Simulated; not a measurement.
# ReP3: one candidate of a structure search

Aim: relax a trial structure of ReP3 and see where it ends.

Program: an electronic-structure code. Level of theory: DFT PBE, scalar-relativistic, plane waves, PAW. These are calculated values, not measurements.

1 further run of the same task is left out (it didn't finish).

**1. Starting point**

It takes space group P6/mmm (No. 191, hexagonal). Conventional cell: a = 3.635 Å, b = 3.635 Å, c = 6.901 Å, α = 90.00°, β = 90.00°, γ = 120.00°. Re (site symmetry 6/mmm) has 6 P at 1.82 Å as nearest neighbours. P (site symmetry mmm) has 4 P at 1.82 Å and 2 Re at 1.82 Å as nearest neighbours.

As a file:

```cif
data_structure
_symmetry_space_group_name_H-M 'P 1'
_symmetry_Int_Tables_number 1
_cell_length_a 3.6352
_cell_length_b 3.6352
_cell_length_c 6.9010
_cell_angle_alpha 90.000
_cell_angle_beta 90.000
_cell_angle_gamma 120.000
_cell_volume 78.97
loop_
_atom_site_label
_atom_site_type_symbol
_atom_site_fract_x
_atom_site_fract_y
_atom_site_fract_z
_atom_site_occupancy
Re1 Re 0.00000 0.00000 0.50000 1
P1 P 0.50000 0.00000 0.50000 1
P2 P 0.00000 0.50000 0.50000 1
P3 P 0.50000 0.50000 0.50000 1
```

A structure generator made this guess: random cell by space group and Wyckoff sites (P6/mmm, No. 191). The dimensions are guesses.

**2. The guess as it stands, on a coarse mesh**

The input, input.yaml:

```yaml
crystal:
  lattice:
    - [3.63515284, 0.0, 0.0]
    - [-1.81757642, 3.1481347, 0.0]
    - [0.0, 0.0, 6.90095006]
  atoms:
    - { symbol: Re, position: [0.0, 0.0, 0.5] }
    - { symbol: P, position: [0.5, 0.0, 0.5] }
    - { symbol: P, position: [0.0, 0.5, 0.5] }
    - { symbol: P, position: [0.5, 0.5, 0.5] }
basis:
  ecutwfc: 420
kpoints:
  mp_grid: { grid: [6, 6, 4] }
hamiltonian:
  xc: pbe
scf:
  occupations: { method: gaussian, width: 0.1 }
  lower_state_search: "off"
output:
  forces: true
  stress: true
  eigenvalues: true
```

The run is started by

```bash
$ dft run input.yaml --threads 1 --pin off --max-ram 2560MiB --backend cpu --events-out ev --progress --plain --runs-dir out
```

Log (excerpt; [...] marks lines left out):

```text
Warning: RAYON_NUM_THREADS=1 ignored (pool sized by the plan → 1); use --threads N
[...]
Pseudopotentials: kind: paw
Pseudopotential: Re, paw, valence charge 15, recommended cutoff 420 eV (normal), Re.paw
Pseudopotential: P, paw, valence charge 5, recommended cutoff 420 eV (normal), P.paw
Functional definition: PBE
[...]
Crystal: 4 atoms, lattice volume = 78.974 Å³
Basis set: ecut = 420 eV, 1499 PW (Γ), exchange–correlation on 50×50×96 points (8 copies of the dense FFT grid, shifted against one another)
Bands: 19, of which v1, the nominal top of the filled ones, is band 15 counted from 1 (14 counted from 0)
Symmetry: 24 space group operations
Space group: P6/mmm (ITA 191), of the structure as read, at distance tolerance 4.3e-5 Å
[...]
Entropy (-TS):   -0.037671 eV (-9.418 meV/atom)
Fermi energy:    9.296050 eV
[...]
--- Forces (eV/Å), atoms counted from 1 ---
  atom   1  Re     0.00000000     0.00000000     0.00000000
  atom   2  P      0.00000000     0.00000000     0.00000000
  atom   3  P      0.00000000     0.00000000     0.00000000
  atom   4  P      0.00000000    -0.00000000     0.00000000
[...]
--- Stress (GPa, compression-positive) ---
      332.204106      -0.000000       0.000000
        0.000000     332.204106       0.000000
        0.000000       0.000000      -0.038891
  P = ⅓ Tr σ = 221.4564 GPa (2214.564 kbar)
--- Band table (eV; the first three rows and the last of 21) ---
  k-point 0: bands = ["-71.8373", "-36.1725", "-36.1725", "-33.0147", "-13.7664", "-5.4907", "-5.2960", "-5.2960", "-0.6171", "3.1828", "3.1828", "4.5864", "5.0176", "5.0176", "9.0236", "10.2448", "10.4365", "10.4365", "12.8311"]
[...]
```

Wall time 2.8 s (1 thread of Arm Neoverse V1, shared host); peak memory 0.33 GiB.

From the probe: pressure 221.5 GPa, largest force 0.00 eV/Å, gap on this mesh 0.05 eV. A cheap, loose relaxation comes first.

(Part 1 of 3 ends here.)
